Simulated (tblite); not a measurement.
# C8H14O5: the cost of one run

Programs: PySCF 2.14.0 with density-fitted response routines of our own, and tblite 0.8.0. All values are computed, except where a source is named. Atoms count from 0 throughout.

## Step 1: The molecule as given

27 atoms, charge 0, multiplicity 1; geometry from: MMFF94s geometry.

Bonds of the start (Å): C0–H13 1.09, C0–H14 1.10, C0–H15 1.10, C0–O1 1.43, C12–H24 1.09, C12–H25 1.10, C12–H26 1.09, C2–C3 1.52, C2–H16 1.09, C2–H17 1.11, C3–C4 1.51, C3–H18 1.10, C3–H19 1.08, C4–O5 1.23, C4–O6 1.35, C7–C8 1.52, C7–H20 1.10, C7–H21 1.09, C8–C9 1.51, C8–H22 1.11, C8–H23 1.09, C9–O10 1.23, C9–O11 1.36, O11–C12 1.42 and more.

## Step 2: GFN2-xTB relaxation, conformer 1

Job settings and geometry (Å):

```
{"job": {"xc": "GFN2-xTB", "basis": "xTB", "kind": "relax"}, "charge": 0, "multiplicity": 1}
C      2.610400    -1.698400    -2.984100
O      2.449300    -0.316700    -2.657700
C      1.423900    -0.131700    -1.683500
C      1.307200     1.361100    -1.396800
C      0.224500     1.576300    -0.369100
O     -0.963500     1.709800    -0.656500
O      0.739800     1.557500     0.881600
C     -0.208000     1.626700     1.965100
C     -0.456200     0.229300     2.520900
C     -1.282900    -0.583900     1.561300
O     -0.801900    -1.377500     0.754800
O     -2.604800    -0.297900     1.694200
C     -3.442900    -0.962500     0.758400
H      3.411300    -1.786600    -3.719800
H      1.676300    -2.074200    -3.424800
H      2.866300    -2.278300    -2.084900
H      1.654800    -0.683600    -0.770800
H      0.465700    -0.512900    -2.087900
H      2.258900     1.760500    -1.017500
H      1.079200     1.926700    -2.287500
H     -1.146000     2.127000     1.664200
H      0.242200     2.247700     2.738200
H     -0.982600     0.288000     3.491300
H      0.475500    -0.305300     2.691500
H     -4.466800    -0.635800     0.922900
H     -3.165400    -0.695400    -0.268500
H     -3.384200    -2.043500     0.893200
```

Command:

```sh
$ OMP_NUM_THREADS=1 python ens_run.py task.json out
```

This one command runs the whole study; its stages follow in the order run.

Q: Estimate the wall time of this first job on 1 thread of Arm Neoverse V2, shared host.

About 2.2 s.
